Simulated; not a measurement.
# CoH4Cl2O2: the cost of one run

Program: an electronic-structure code. Level of theory: DFT PBE, scalar-relativistic, plane waves, PAW. These are calculated values, not measurements.

## Step 1: The starting structure

It takes space group C2/m (No. 12, monoclinic). Conventional cell: a = 7.279 Å, b = 8.553 Å, c = 3.569 Å, α = 90.00°, β = 97.58°, γ = 90.00°. Co (site symmetry 2/m) is surrounded by 2 O at 2.03 Å and 4 Cl at 2.46 to 2.49 Å. H (site symmetry 1) is surrounded by 1 O at 0.86 Å. Cl (site symmetry m) is surrounded by 2 H at 2.39 Å and 2 Co at 2.46 to 2.49 Å. O (site symmetry 2) is surrounded by 2 H at 0.86 Å.

As a file:

```
Co H Cl O
1.0
     3.63945   -4.27665    0.00000
     3.63945    4.27665    0.00000
    -0.47074    0.00000    3.53742
Co H Cl O
1 4 2 2
Direct
  0.00000 0.00000 0.00000
  0.76000 0.36000 0.16000
  0.64000 0.24000 0.84000
  0.24000 0.64000 0.84000
  0.36000 0.76000 0.16000
  0.23730 0.23730 0.55820
  0.76270 0.76270 0.44180
  0.76220 0.23780 0.00000
  0.23780 0.76220 0.00000
```

(A quick probe on a coarse mesh, which set the mesh and smearing, is not shown.)

## Step 3: Rough relaxation on the coarse mesh

input.yaml

```yaml
crystal:
  lattice:
    - [3.63945, -4.27665, 0.0]
    - [3.63945, 4.27665, 0.0]
    - [-0.47074, 0.0, 3.53742]
  atoms:
    - { symbol: Co, position: [0.0, 0.0, 0.0], spin: 2.69 }
    - { symbol: H, position: [0.76, 0.36, 0.16] }
    - { symbol: H, position: [0.64, 0.24, 0.84] }
    - { symbol: H, position: [0.24, 0.64, 0.84] }
    - { symbol: H, position: [0.36, 0.76, 0.16] }
    - { symbol: Cl, position: [0.2373, 0.2373, 0.5582], spin: 0.12 }
    - { symbol: Cl, position: [0.7627, 0.7627, 0.4418], spin: 0.12 }
    - { symbol: O, position: [0.7622, 0.2378, 0.0] }
    - { symbol: O, position: [0.2378, 0.7622, 0.0] }
basis:
  ecutwfc: 420
kpoints:
  mp_grid: { grid: [4, 4, 6] }
hamiltonian:
  xc: pbe
scf:
  occupations: { method: gaussian, width: 0.1 }
  lower_state_search: "off"
output:
  forces: true
  stress: true
  eigenvalues: true
  populations: true
magnetization:
  spin_polarized: true
relax:
  adjacent_minimum: "off"
  f_tol: 0.04
  max_steps: 70
  cell: { stress_tol: 0.4 }
```

On the command line:

```console
> dft run input.yaml --threads 1 --pin off --max-ram 2560MiB --backend cpu --events-out ev --progress --plain --runs-dir out
```

What time and memory should one allow on 1 thread of Arm Neoverse V2, shared host?

About 6.1 min, with a peak of 0.78 GiB.
